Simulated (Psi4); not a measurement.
# Mg2O2 ((MgO)2 ring) at 6 levels

We compute a comparison of 6 runs (HF/3-21G, wB97X/6-31G*, B3LYP/6-31G*, B2PLYP/pcseg-2, M06-2X/pcseg-2, REMP2/6-311G) of Mg2O2 ((MgO)2 ring). 

Program for the calculation: Psi4 1.11.

2 further runs of the same task are left out: 1 that didn't finish, 1 set aside as unsound or not needed.

## 1. Starting point

Mg2O2: 4 atoms, total charge 0, spin state singlet. Geometry: a GFN2-xTB relaxation, a rough one for these elements and not checked as a minimum.

Bond lengths: Mg1–O2 1.849 Å, O2–Mg3 1.852 Å, Mg1–O4 1.852 Å, Mg3–O4 1.849 Å. Angles: Mg1–O2–Mg3 87.1°, O2–Mg1–O4 92.9°, O2–Mg3–O4 92.9°, Mg1–O4–Mg3 87.1°.

## 2. Energy and gradient at HF/3-21G (run 1)

Input file mg2o2.py:

```python
import psi4

psi4.set_memory(1600000000)
psi4.set_num_threads(1)
psi4.set_output_file('output.dat', False)

molecule = psi4.geometry("""
0 1
Mg    -0.639390    -0.699190    -0.853290
O      1.155900    -0.343360    -0.587580
Mg     0.639430     0.699280     0.853240
O     -1.155940     0.343270     0.587640
symmetry c1
no_reorient
no_com
""")

psi4.set_options({
    'basis': '3-21G',
    'reference': 'rhf',
    'puream': True,
    'e_convergence': 1e-09,
    'd_convergence': 1e-08,
    'scf_type': 'pk',
})

e, wfn = psi4.gradient("hf", return_wfn=True)
print('gradient / Eh bohr^-1')
print(e.np.round(6))
print(f'energy = {wfn.energy():.10f} Eh')
```

Run with:

```bash
$ python mg2o2.py
```

output.dat:

```text
[...]
  Running in c1 symmetry.
[...]
  Nuclear repulsion =  152.302873836221238
[...]
  Multiplicity = 1
[...]
  Nalpha       = 20
  Nbeta        = 20
[...]
    Number of basis functions: 44
[...]
   @RHF iter   1:  -545.41320582669687   -1.23424e+00   2.23404e-02 ADIIS/DIIS
[...]
   @RHF iter  12:  -545.84591252894927   -3.75167e-12   5.69719e-09 DIIS
[...]
  @RHF Final Energy:  -545.84591252894927
   => Energetics <=
    Nuclear Repulsion Energy =            152.3028738362212380
    One-Electron Energy =               -1071.1197527071899458
    Two-Electron Energy =                 372.9709663420194374
    Total Energy =                       -545.8459125289492704
[...]
 Multipole Moments:
 ------------------------------------------------------------------------------------
     Multipole            Electronic (a.u.)      Nuclear  (a.u.)        Total (a.u.)
 ------------------------------------------------------------------------------------
 L = 1.  Multiply by 2.5417464519 to convert [e a0] to [Debye]
 Dipole X            :         -0.0001522            0.0003024            0.0001502
 Dipole Y            :         -0.0003153            0.0006803            0.0003650
 Dipole Z            :          0.0000075           -0.0002268           -0.0002192
 Magnitude           :                                                    0.0004515
[...]
  -Total Gradient:
     Atom            X                  Y                   Z
    ------   -----------------  -----------------  -----------------
       1       -0.011683367884    -0.013396116267    -0.016424144853
       2       -0.007425681532     0.001853729513     0.003320764428
       3        0.011713141314     0.013413612355     0.016419781771
       4        0.007395908104    -0.001871225600    -0.003316401343
[...]
```

On the terminal:

```text
gradient / Eh bohr^-1
[[-0.011683 -0.013396 -0.016424]
 [-0.007426  0.001854  0.003321]
 [ 0.011713  0.013414  0.01642 ]
 [ 0.007396 -0.001871 -0.003316]]
energy = -545.8459125289 Eh
```

It took 1.4 s on 1 thread of Intel Xeon 6975P-C (Granite Rapids), shared host; peak memory 0.18 GiB.

## 3. Energy and gradient at wB97X/6-31G(d) (spherical functions) (run 2)

Input file calc.py:

```python
import psi4

psi4.set_memory(1600000000)
psi4.set_num_threads(1)
psi4.core.set_output_file('mg2o2.out', False)

molecule = psi4.geometry("""
0 1
Mg    -0.639390    -0.699190    -0.853290
O      1.155900    -0.343360    -0.587580
Mg     0.639430     0.699280     0.853240
O     -1.155940     0.343270     0.587640
symmetry c1
no_reorient
no_com
""")

psi4.set_options({
    'basis': '6-31G*',
    'reference': 'rks',
    'puream': True,
    'e_convergence': 1e-09,
    'd_convergence': 1e-08,
    'scf_type': 'pk',
    'dft_radial_points': 99,
    'dft_spherical_points': 590,
})

e_tot = psi4.gradient("wb97x", molecule=molecule)
print('gradient / Eh bohr^-1')
print(e_tot.np.round(6))
```

Run with:

```bash
$ python calc.py
```

mg2o2.out:

```text
[...]
  Running in c1 symmetry.
[...]
  Nuclear repulsion =  152.302873836221238
[...]
  Multiplicity = 1
[...]
  Nalpha       = 20
  Nbeta        = 20
[...]
    Number of basis functions: 64
[...]
   @RKS iter   1:  -549.83737542486199   -6.55437e-01   1.98418e-02 ADIIS/DIIS
[...]
   @RKS iter  14:  -550.54394254114322   -3.41061e-13   1.50333e-09 DIIS
[...]
    Orbital Energies [Eh]
    ---------------------
    Doubly Occupied:
       1A    -46.794243     2A    -46.794203     3A    -19.063482
       4A    -19.063468     5A     -3.183481     6A     -3.183163
       7A     -1.923888     8A     -1.923816     9A     -1.923520
      10A     -1.920418    11A     -1.918211    12A     -1.917610
      13A     -0.899132    14A     -0.878341    15A     -0.342835
      16A     -0.341278    17A     -0.313553    18A     -0.311079
      19A     -0.270134    20A     -0.261105
[...]
  @RKS Final Energy:  -550.54394254114322
   => Energetics <=
    Nuclear Repulsion Energy =            152.3028738362212380
    One-Electron Energy =               -1074.0213756919702064
    Two-Electron Energy =                 408.4208347481236956
    DFT Exchange-Correlation Energy =     -37.2462754335180080
    Empirical Dispersion Energy =           0.0000000000000000
    VV10 Nonlocal Energy =                  0.0000000000000000
    Total Energy =                       -550.5439425411433376
[...]
  -Total Gradient:
     Atom            X                  Y                   Z
    ------   -----------------  -----------------  -----------------
       1       -0.011052197463    -0.012634706847    -0.015484376925
       2       -0.020925429174     0.005896744121     0.010224344431
       3        0.011079815241     0.012648122434     0.015481179457
       4        0.020896101170    -0.005909912551    -0.010221103241
[...]
```

The script printed:

```text
gradient / Eh bohr^-1
[[-0.011052 -0.012635 -0.015484]
 [-0.020925  0.005897  0.010224]
 [ 0.01108   0.012648  0.015481]
 [ 0.020896 -0.00591  -0.010221]]
```

It took 9.9 s on 1 thread of Intel Xeon 6975P-C (Granite Rapids), shared host; peak memory 0.62 GiB.

Runs 3 to 5 aren't shown in full; the table further down has their settings and results.

## 4. A single-point energy at REMP2/6-311G (sfX2C, density fitting, density fitting for correlation) (run 6)

Input file mg2o2.xyz:

```xyz
4
Mg2O2
Mg    -0.639390    -0.699190    -0.853290
O      1.155900    -0.343360    -0.587580
Mg     0.639430     0.699280     0.853240
O     -1.155940     0.343270     0.587640
```

Input file run.py:

```python
import psi4

psi4.set_memory(1600000000)
psi4.set_num_threads(1)
psi4.set_output_file('psi4.out', False)

with open('mg2o2.xyz') as f:
    atoms = ''.join(f.readlines()[2:])
molecule = psi4.geometry('0 1\n' + atoms + '')

options = {'scf_type': 'disk_df', 'freeze_core': True, 'cc_type': 'df', 'relativistic': 'x2c'}
psi4.set_options(options)

result = psi4.energy('remp2/6-311G')
print(f'total energy {result:.8f} hartree = {result * 27.211386:.5f} eV')
```

Run with:

```bash
$ python run.py
```

psi4.out:

```text
[...]
  Running in c1 symmetry.
[...]
  Nuclear repulsion =  152.302873836221238
[...]
  Multiplicity = 1
[...]
  Nalpha       = 20
  Nbeta        = 20
[...]
    Number of basis functions: 68
[...]
    WARNING: The X2C and Dirac Hamiltonians have substatially different eigenvalues!
             This is probably caused by the recontraction of the basis set.
[...]
   @DF-RHF iter   1:  -549.11154152386018   -1.21899e+00   1.63513e-02 ADIIS/DIIS
[...]
   @DF-RHF iter  13:  -549.60997512882625   -4.77485e-12   5.29571e-09 DIIS
[...]
  @DF-RHF Final Energy:  -549.60997512882625
   => Energetics <=
    Nuclear Repulsion Energy =            152.3028738362212380
    One-Electron Energy =               -1075.1588016488490211
    Two-Electron Energy =                 373.2459526838015336
    Total Energy =                       -549.6099751288262496
[...]
 Multipole Moments:
 ------------------------------------------------------------------------------------
     Multipole            Electronic (a.u.)      Nuclear  (a.u.)        Total (a.u.)
 ------------------------------------------------------------------------------------
 L = 1.  Multiply by 2.5417464519 to convert [e a0] to [Debye]
 Dipole X            :          0.0001724            0.0000002            0.0001726
 Dipole Y            :          0.0004135            0.0000005            0.0004140
 Dipole Z            :         -0.0002464           -0.0000003           -0.0002467
 Magnitude           :                                                    0.0005119
[...]
	DF-MP2 Total Energy (a.u.)         :  -549.94812805917968
[...]
```

On the terminal:

```text
total energy -549.92548922 hartree = -14964.23476 eV
```

It took 2.1 s on 1 thread of Intel Xeon 6975P-C (Granite Rapids), shared host; peak memory 0.23 GiB.

## 5. All runs side by side

| run | level | integration grid | Cartesian functions | energy (Eh) | dipole moment (D) | HOMO energy (eV) | LUMO energy (eV) | wall time |
| --- | --- | --- | --- | --- | --- | --- | --- | --- |
| 1 | HF/3-21G | – | no | -545.845913 | 0.00 | -8.05 | -0.31 | 1.4 s |
| 2 | wB97X/6-31G* (spherical functions) | 99 radial × 590 angular | no | -550.543943 | 0.00 | -7.11 | -0.67 | 9.9 s |
| 3 | B3LYP/6-31G* (Cartesian functions) | 99 radial × 590 angular | yes | -550.640114 | 0.00 | -4.78 | -2.80 | 7.2 s |
| 4 | B2PLYP/pcseg-2 (density fitting for correlation) | 99 radial × 590 angular | no | -550.403502 | – | -6.49 | -1.73 | 7.8 s |
| 5 | M06-2X/pcseg-2 | 99 radial × 590 angular | no | -550.618696 | 0.00 | -6.69 | -1.82 | 19 s |
| 6 | REMP2/6-311G (sfX2C, density fitting, density fitting for correlation) | – | no | -549.925489 | – | -8.58 | -0.47 | 2.1 s |

## 6. Summary of results

| quantity | value |
| --- | --- |
| run 6: total energy | -549.92549 Eh |
| run 6: HOMO energy (Hartree–Fock orbitals) | -8.58 eV |
| run 6: LUMO energy (Hartree–Fock orbitals) | -0.47 eV |
| run 6: HOMO–LUMO gap (Hartree–Fock orbitals) | 8.11 eV |
| run 6: correlation energy (12 core orbitals frozen) | -315.5 mEh |

What this shows: Over runs 1, 2, 3, 4, 5 the HOMO–LUMO gap runs from 1.98 eV (B3LYP/6-31G*) to 7.74 eV (HF/3-21G). The two ends differ in method and basis. Totals of different functionals can't be ranked against each other. Some runs of one species differ in core potentials or relativity; totals across that change don't compare. All runs together took 47 s, the longest 19 s.
